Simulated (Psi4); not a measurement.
# InSiH5 (SMILES [SiH3][InH2]) at M06-HF/def2-QZVP (density fitting, core potential), part 2 of 2

Psi4 1.11. The steps go on from the part before.

## (3) The distorted shape

The input, h5insi.inp:

```
memory 1600 mb

molecule {
  0 1
  Si
  In 1 2.57479
  H 1 1.488491 2 113.22852
  H 1 1.490568 3 107.8081 2 122.50073
  H 1 1.3417 3 107.74627 4 115.48815
  H 2 1.728614 1 122.08663 5 118.002
  H 2 1.729946 6 118.02001 1 179.84834
}


E, wfn = energy("m06-hf/def2-QZVP", return_wfn=True)
oeprop(wfn, "WIBERG_LOWDIN_INDICES", "LOWDIN_CHARGES", "MULTIPOLE(3)", "NO_OCCUPATIONS", title="M06-HF")
```

On the command line:

```
$ psi4 -n 1 h5insi.inp h5insi.out
```

h5insi.out:

```text
Psi4 1.11 release

   => Loading Basis Set <=

    Name: DEF2-QZVP
    Role: ORBITAL
    Keyword: BASIS

    !!!  WARNING: ECP capability is in beta. Please check occupations closely.  !!!

         ---------------------------------------------------------
                                   SCF
                              RKS Reference
                        1 Threads,   1525 MiB Core
         ---------------------------------------------------------

  ==> Geometry <==

    Molecular point group: c1
    Full point group: C1

    Geometry (in Angstrom), charge = 0, multiplicity = 1:

       Center              X                  Y                   Z               Mass
    ------------   -----------------  -----------------  -----------------  -----------------
         SI           0.000755915105     0.000205373091    -2.036616380025    27.976926534650
         IN           0.000755915105     0.000205373091     0.538173619975   114.903878776000
         H            0.000755915105     1.368038003236    -2.623676302854     1.007825032230
         H           -1.196132642708    -0.719441280538    -2.557538098445     1.007825032230
         H            1.084307878512    -0.642752408528    -2.497788065684     1.007825032230
         H            0.069287491010     1.463162211778     1.456414913012     1.007825032230
         H           -0.065385814282    -1.498122564626     1.400352154621     1.007825032230

  Running in c1 symmetry.

  Rotational constants: A =      1.70642  B =      0.09586  C =      0.09338 [cm^-1]
  Rotational constants: A =  51157.17201  B =   2873.73728  C =   2799.45412 [MHz]
  Nuclear repulsion =  104.134173798335553

  Charge       = 0
  Multiplicity = 1
  Electrons    = 40
  Nalpha       = 20
  Nbeta        = 20

  ==> Algorithm <==

  SCF Algorithm Type is DF.
  DIIS enabled.
  MOM disabled.
  Fractional occupation disabled.
  Guess Type is SAD.
  Energy threshold   = 1.00e-06
  Density threshold  = 1.00e-06
  Integral threshold = 1.00e-12

  ==> Primary Basis <==

  Basis Set: DEF2-QZVP
    Blend: DEF2-QZVP
    Number of shells: 94
    Number of basis functions: 302
    Number of Cartesian functions: 365
    Spherical Harmonics?: true
    Max angular momentum: 4

  Core potential: DEF2-QZVP
    Number of shells: 4
    Number of ECP primitives: 18
    Number of ECP core electrons: 28
    Max angular momentum: 3

  ==> DFT Potential <==

   => LibXC <=

    Version 7.1.2

   => Composite Functional: M06-HF <=

    Deriv               =              1
    GGA                 =           TRUE
    Meta                =           TRUE

    Exchange Hybrid     =           TRUE
    MP2 Hybrid          =          FALSE

   => Exchange Functionals <=

    1.0000   XC_HYB_MGGA_X_M06_HF

   => Exact (HF) Exchange <=

    1.0000               HF

   => Correlation Functionals <=

    1.0000   XC_MGGA_C_M06_HF

   => LibXC Density Thresholds  <==

    XC_MGGA_C_M06_HF:  1.00E-12
    XC_HYB_MGGA_X_M06_HF:  1.00E-15

   => Molecular Quadrature <=

    Radial Scheme          =       TREUTLER
    Pruning Scheme         =           NONE
    Nuclear Scheme         =       TREUTLER

    Blocking Scheme        =         OCTREE
    BS radius alpha        =              1
    Pruning alpha          =              1
    Radial Points          =             75
    Spherical Points       =            302
    Total Points           =         153342
    Total Blocks           =           1240
    Max Points             =            255
    Max Functions          =            296
    Weights Tolerance      =       1.00E-15

   => Loading Basis Set <=

    Name: (DEF2-QZVP AUX)
    Role: JKFIT
    Keyword: DF_BASIS_SCF

  ==> Integral Setup <==

  DFHelper Memory: AOs need 0.294 GiB; user supplied 0.294 GiB.
  SCF_SUBTYPE=INCORE selected. In-core MEM_DF algorithm will be used.
  Using in-core AOs.

  ==> MemDFJK: Density-Fitted J/K Matrices <==

    J tasked:                   Yes
    K tasked:                   Yes
    wK tasked:                   No
    Memory [MiB]:               300
    Algorithm:                 Core
    Schwarz Cutoff:           1E-12
    Mask sparsity (%):       9.1092
    Fitting Condition:        1E-10

   => Auxiliary Basis Set <=

  Basis Set: (DEF2-QZVP AUX)
    Blend: DEF2-UNIVERSAL-JKFIT
    Number of shells: 114
    Number of basis functions: 436
    Number of Cartesian functions: 564
    Spherical Harmonics?: true
    Max angular momentum: 5

  Cached 33.4% of DFT collocation blocks in 0.761 [GiB].

  Minimum eigenvalue in the overlap matrix is 1.2311400820E-04.
  Reciprocal condition number of the overlap matrix is 1.5795392994E-05.
    Using symmetric orthogonalization.

  ==> Pre-Iterations <==

  SCF Guess: Superposition of Atomic Densities via on-the-fly atomic UHF (no occupation information).

   -------------------------
    Irrep   Nso     Nmo
   -------------------------
     A        302     302
   -------------------------
    Total     302     302
   -------------------------

  ==> Iterations <==

                           Total Energy        Delta E     RMS |[F,P]|

   @DF-RKS iter SAD:  -481.17439230249141   -4.81174e+02   0.00000e+00
   @DF-RKS iter   1:  -482.24405748622263   -1.06967e+00   2.02635e-03 DIIS/ADIIS
   @DF-RKS iter   2:  -482.34726972287837   -1.03212e-01   9.87923e-04 DIIS/ADIIS
   @DF-RKS iter   3:  -482.36819982395866   -2.09301e-02   1.53791e-04 DIIS/ADIIS
   @DF-RKS iter   4:  -482.36910414505962   -9.04321e-04   7.11272e-05 DIIS
   @DF-RKS iter   5:  -482.36933831205670   -2.34167e-04   5.20489e-05 DIIS
   @DF-RKS iter   6:  -482.36943314406420   -9.48320e-05   3.96634e-05 DIIS
   @DF-RKS iter   7:  -482.36950857413825   -7.54301e-05   1.19387e-05 DIIS
   @DF-RKS iter   8:  -482.36951145914401   -2.88501e-06   3.13139e-06 DIIS
   @DF-RKS iter   9:  -482.36951173260411   -2.73460e-07   1.77237e-06 DIIS
   @DF-RKS iter  10:  -482.36951181698225   -8.43781e-08   4.92560e-07 DIIS
  Energy and wave function converged.

  ==> Post-Iterations <==

   Electrons on quadrature grid:
      Ntotal   =   39.9999943201 ; deviation = -5.680e-06

    Orbital Energies [Eh]
    ---------------------

    Doubly Occupied:

       1A    -68.018315     2A     -5.759231     3A     -5.193757
       4A     -4.101361     5A     -4.100143     6A     -4.099792
       7A     -3.513591     8A     -3.508167     9A     -3.508121
      10A     -1.029525    11A     -1.023479    12A     -1.022700
      13A     -1.021760    14A     -1.019071    15A     -0.709986
      16A     -0.548665    17A     -0.492914    18A     -0.477058
      19A     -0.404962    20A     -0.361119

    Virtual:

      21A     -0.033541    22A      0.015113    23A      0.026698
      24A      0.036991    25A      0.047892    26A      0.065146
      27A      0.068574    28A      0.078877    29A      0.086542
      30A      0.117952    31A      0.129119    32A      0.131589
      33A      0.144029    34A      0.148311    35A      0.161290
      36A      0.176912    37A      0.223907    38A      0.232813
      39A      0.255366    40A      0.256457    41A      0.260149
      42A      0.286156    43A      0.289245    44A      0.290687
      45A      0.300175    46A      0.310946    47A      0.320537
      48A      0.349854    49A      0.386444    50A      0.392388
      51A      0.405487    52A      0.423633    53A      0.450217
      54A      0.460344    55A      0.486091    56A      0.488919
      57A      0.517777    58A      0.547289    59A      0.554159
      60A      0.568930    61A      0.579351    62A      0.583166
      63A      0.601927    64A      0.619157    65A      0.624520
      66A      0.650348    67A      0.663391    68A      0.666347
      69A      0.716233    70A      0.722518    71A      0.724064
      72A      0.738777    73A      0.747849    74A      0.774607
      75A      0.778713    76A      0.799749    77A      0.815074
      78A      0.819436    79A      0.828781    80A      0.862183
      81A      0.923584    82A      0.951929    83A      0.957676
      84A      0.961264    85A      0.969831    86A      0.986380
      87A      0.993191    88A      1.014342    89A      1.024371
      90A      1.047532    91A      1.059500    92A      1.063082
      93A      1.100300    94A      1.177127    95A      1.221559
      96A      1.222600    97A      1.235715    98A      1.252669
      99A      1.259025   100A      1.264866   101A      1.276962
     102A      1.288767   103A      1.319279   104A      1.326098
     105A      1.335644   106A      1.343070   107A      1.364251
     108A      1.401359   109A      1.407488   110A      1.429029
     111A      1.459407   112A      1.491780   113A      1.522408
     114A      1.529065   115A      1.532305   116A      1.539744
     117A      1.561684   118A      1.604850   119A      1.605994
     120A      1.610257   121A      1.630645   122A      1.654907
     123A      1.680797   124A      1.727177   125A      1.764283
     126A      1.789046   127A      1.843085   128A      1.857773
     129A      1.873605   130A      1.916778   131A      1.924814
     132A      1.945691   133A      1.953592   134A      1.956905
     135A      1.986325   136A      2.019584   137A      2.033406
     138A      2.049210   139A      2.053588   140A      2.079609
     141A      2.102642   142A      2.125018   143A      2.143916
     144A      2.161719   145A      2.181989   146A      2.189688
     147A      2.224844   148A      2.232484   149A      2.238876
     150A      2.249171   151A      2.279051   152A      2.298043
     153A      2.303314   154A      2.321862   155A      2.374240
     156A      2.386157   157A      2.410937   158A      2.430051
     159A      2.447290   160A      2.476960   161A      2.501775
     162A      2.520024   163A      2.526692   164A      2.543967
     165A      2.567639   166A      2.584076   167A      2.593015
     168A      2.602986   169A      2.668534   170A      2.674705
     171A      2.694766   172A      2.715180   173A      2.725441
     174A      2.754195   175A      2.787609   176A      2.804817
     177A      2.905179   178A      3.010989   179A      3.054625
     180A      3.087505   181A      3.109922   182A      3.134797
     183A      3.142013   184A      3.160433   185A      3.173025
     186A      3.174939   187A      3.188697   188A      3.230155
     189A      3.251251   190A      3.296258   191A      3.332037
     192A      3.369452   193A      3.380711   194A      3.495246
     195A      3.517911   196A      3.631911   197A      3.662007
     198A      3.673442   199A      4.669623   200A      4.811895
     201A      4.843361   202A      5.092025   203A      5.103917
     204A      5.108807   205A      5.115839   206A      5.123306
     207A      5.154390   208A      5.162556   209A      5.168468
     210A      5.176865   211A      5.206482   212A      5.271450
     213A      5.277069   214A      5.279540   215A      5.318960
     216A      5.400947   217A      5.421750   218A      5.426166
     219A      5.439047   220A      5.449532   221A      5.470382
     222A      5.483407   223A      5.498229   224A      5.508927
     225A      5.555090   226A      5.600498   227A      5.610671
     228A      5.651029   229A      5.677440   230A      5.776593
     231A      5.829960   232A      5.898281   233A      5.921020
     234A      6.012115   235A      6.363841   236A      6.387942
     237A      6.496408   238A      6.498190   239A      6.514033
     240A      6.561457   241A      6.627008   242A      6.633052
     243A      6.727858   244A      6.785430   245A      6.801616
     246A      6.838701   247A      6.845796   248A      6.880287
     249A      6.900989   250A      6.911301   251A      6.930192
     252A      6.962628   253A      7.015993   254A      7.022617
     255A      7.053159   256A      7.102718   257A      7.122023
     258A      7.165528   259A      7.205223   260A      7.208341
     261A      7.216721   262A      7.254038   263A      7.261332
     264A      7.283133   265A      7.288388   266A      7.291306
     267A      7.356585   268A      7.410554   269A      7.428472
     270A      7.545109   271A      7.693526   272A      7.723486
     273A      8.373355   274A      8.474983   275A      8.478143
     276A      8.499435   277A      8.556573   278A      8.596281
     279A      8.600694   280A      8.652509   281A      8.753799
     282A      8.783596   283A      8.801237   284A      8.911069
     285A      8.961003   286A      9.099714   287A      9.163677
     288A      9.218659   289A     10.060041   290A     10.167697
     291A     10.354118   292A     12.037866   293A     12.474785
     294A     12.879009   295A     12.928284   296A     16.531631
     297A     38.523791   298A     38.558686   299A     38.570869
     300A     57.714328   301A     77.686417   302A    314.041238

    Final Occupation by Irrep:
              A
    DOCC [    20 ]
    NA   [    20 ]
    NB   [    20 ]

  @DF-RKS Final Energy:  -482.36951181698225

   => Energetics <=

    Nuclear Repulsion Energy =            104.1341737983355529
    One-Electron Energy =                -946.5516090238149900
    Two-Electron Energy =                 361.4182234527209516
    DFT Exchange-Correlation Energy =      -1.3703000442236914
    Empirical Dispersion Energy =           0.0000000000000000
    VV10 Nonlocal Energy =                  0.0000000000000000
    Total Energy =                       -482.3695118169822535

Computation Completed

Properties will be evaluated at   0.000000,   0.000000,   0.000000 [a0]

Properties computed using the SCF density matrix

 Multipole Moments:

 ------------------------------------------------------------------------------------
     Multipole            Electronic (a.u.)      Nuclear  (a.u.)        Total (a.u.)
 ------------------------------------------------------------------------------------

 L = 1.  Multiply by 2.5417464519 to convert [e a0] to [Debye]
 Dipole X            :          0.1923949           -0.1525201            0.0398748
 Dipole Y            :          0.0347787           -0.0414379           -0.0066592
 Dipole Z            :         41.5501973          -41.6367490           -0.0865517
 Magnitude           :                                                    0.0955277

 ------------------------------------------------------------------------------------

	total time  =         52 seconds =       0.87 minutes

Properties will be evaluated at   0.000000,   0.000000,   0.000000 [a0]

Properties computed using the M06-HF density matrix

 Multipole Moments:

 ------------------------------------------------------------------------------------
     Multipole            Electronic (a.u.)      Nuclear  (a.u.)        Total (a.u.)
 ------------------------------------------------------------------------------------

 L = 1.  Multiply by 2.5417464519 to convert [e a0] to [Debye]
 Dipole X            :          0.1923949           -0.1525201            0.0398748
 Dipole Y            :          0.0347787           -0.0414379           -0.0066592
 Dipole Z            :         41.5501973          -41.6367490           -0.0865517
 Magnitude           :                                                    0.0955277

 L = 2.  Multiply by 1.3450342976 to convert [e a0^2] to [Debye ang]
 Quadrupole XX       :        -37.1330508            9.3403111          -27.7927396
 Quadrupole XY       :         -1.5699222            1.2997964           -0.2701258
 Quadrupole XZ       :         -1.4242466            1.2325115           -0.1917351
 Quadrupole YY       :        -58.8202448           25.6669240          -33.1533208
 Quadrupole YZ       :          0.5020103           -0.4081501            0.0938602
 Quadrupole ZZ       :       -347.5930050          313.8869206          -33.7060844
 Traceless XX        :        110.7157161         -106.9577408            3.7579753
 Traceless YY        :         89.0285221          -90.6311279           -1.6026058
 Traceless ZZ        :       -199.7442382          197.5888687           -2.1553695

 L = 3.  Multiply by 0.7117614979 to convert [e a0^3] to [Debye ang^2]
 Octupole XXX        :          4.1864189           -2.9452928            1.2411261
 Octupole XXY        :         12.8447703          -12.0417795            0.8029908
 Octupole XXZ        :         72.5745314          -44.4235825           28.1509489
 Octupole XYY        :          1.5340763           -1.1347594            0.3993170
 Octupole XYZ        :          0.8164872           -1.2009570           -0.3844697
 Octupole XZZ        :          7.7858703           -6.6573860            1.1284843
 Octupole YYY        :        -12.2121166           11.4212815           -0.7908351
 Octupole YYZ        :         24.6499180           -6.7827600           17.8671580
 Octupole YZZ        :         -6.7470279            5.9393754           -0.8076525
 Octupole ZZZ        :       1150.6415216        -1076.5562949           74.0852266

 ------------------------------------------------------------------------------------
  Lowdin Charges: (a.u.)
   Center  Symbol    Alpha    Beta     Spin     Total
       1    SI     6.81107  6.81107  0.00000  0.37785
       2    IN    10.34946 10.34946  0.00000  0.30107
       3     H     0.54954  0.54954  0.00000 -0.09908
       4     H     0.54718  0.54718  0.00000 -0.09437
       5     H     0.58341  0.58341  0.00000 -0.16682
       6     H     0.58001  0.58001  0.00000 -0.16001
       7     H     0.57932  0.57932  0.00000 -0.15864

  Total alpha = 20.00000, Total beta = 20.00000, Total charge = -0.00000

  Wiberg Bond Indices using Orthogonal Lowdin Orbitals:

  Irrep: 1 Size: 7 x 7

                 1                   2                   3                   4                   5

    1     0.00000000000000     1.22207589802152     0.94740025435900     0.94141754143654     1.02997929630682
    2     1.22207589802152     0.00000000000000     0.11343131034466     0.12100134692105     0.13337749929154
    3     0.94740025435900     0.11343131034466     0.00000000000000     0.05393924909459     0.06891594957350
    4     0.94141754143654     0.12100134692105     0.05393924909459     0.00000000000000     0.06898224802518
    5     1.02997929630682     0.13337749929154     0.06891594957350     0.06898224802518     0.00000000000000
    6     0.06442294200221     1.07728987030343     0.00155436578870     0.00288510326947     0.00308906134513
    7     0.06781386005066     1.07370727753360     0.00382310720101     0.00172160282991     0.00224398698281

                 6                   7

    1     0.06442294200221     0.06781386005066
    2     1.07728987030343     1.07370727753360
    3     0.00155436578870     0.00382310720101
    4     0.00288510326947     0.00172160282991
    5     0.00308906134513     0.00224398698281
    6     0.00000000000000     0.03313064804972
    7     0.03313064804972     0.00000000000000

  Atomic Valences:

 #  #
 Irrep: 1
      1:    4.273109792176753
      2:    3.740883202415799
      3:    1.189064236361470
      4:    1.189947091576747
      5:    1.306588041524973
      6:    1.182371990758659
      7:    1.182440482647710

  Natural Orbital Occupations:

  Total Occupations:
  HONO-2 :   18  A    2.000
  HONO-1 :   19  A    2.000
  HONO-0 :   20  A    2.000
  LUNO+0 :   21  A    0.000
  LUNO+1 :   22  A    0.000
  LUNO+2 :   23  A    0.000
  LUNO+3 :   24  A    0.000

    Psi4 run time: 0:00:52.59
```

Wall time 54 s (1 thread of Intel Xeon Platinum 8488C (Sapphire Rapids), shared host); peak memory 1.3 GiB.

Atomic charges (e):

```tsv
atom	Löwdin
Si1	+0.378
In2	+0.301
H3	-0.099
H4	-0.094
H5	-0.167
H6	-0.160
H7	-0.159
```

## (4) Results

What follows sums up all 2 parts.

Level: M06-HF/def2-QZVP (density fitting, core potential).

| quantity | value |
| --- | --- |
| first shape: total energy | -482.37709 Eh |
| first shape: dipole moment | 0.16 D |
| first shape: HOMO energy | -9.84 eV |
| first shape: LUMO energy | -0.92 eV |
| first shape: HOMO–LUMO gap | 8.91 eV |
| distorted shape: total energy | -482.36951 Eh |
| distorted shape: dipole moment | 0.24 D |
| distorted shape: HOMO energy | -9.83 eV |
| distorted shape: LUMO energy | -0.91 eV |
| distorted shape: HOMO–LUMO gap | 8.91 eV |
| energy change with the Si1–H5 bond shortened from 1.491 to 1.342 Å | 0.206 eV |

With the Si1–H5 bond shortened from 1.491 to 1.342 Å the energy rises by 0.21 eV (19.9 kJ/mol). The first shape isn't relaxed at this level, so the change isn't measured from a minimum.
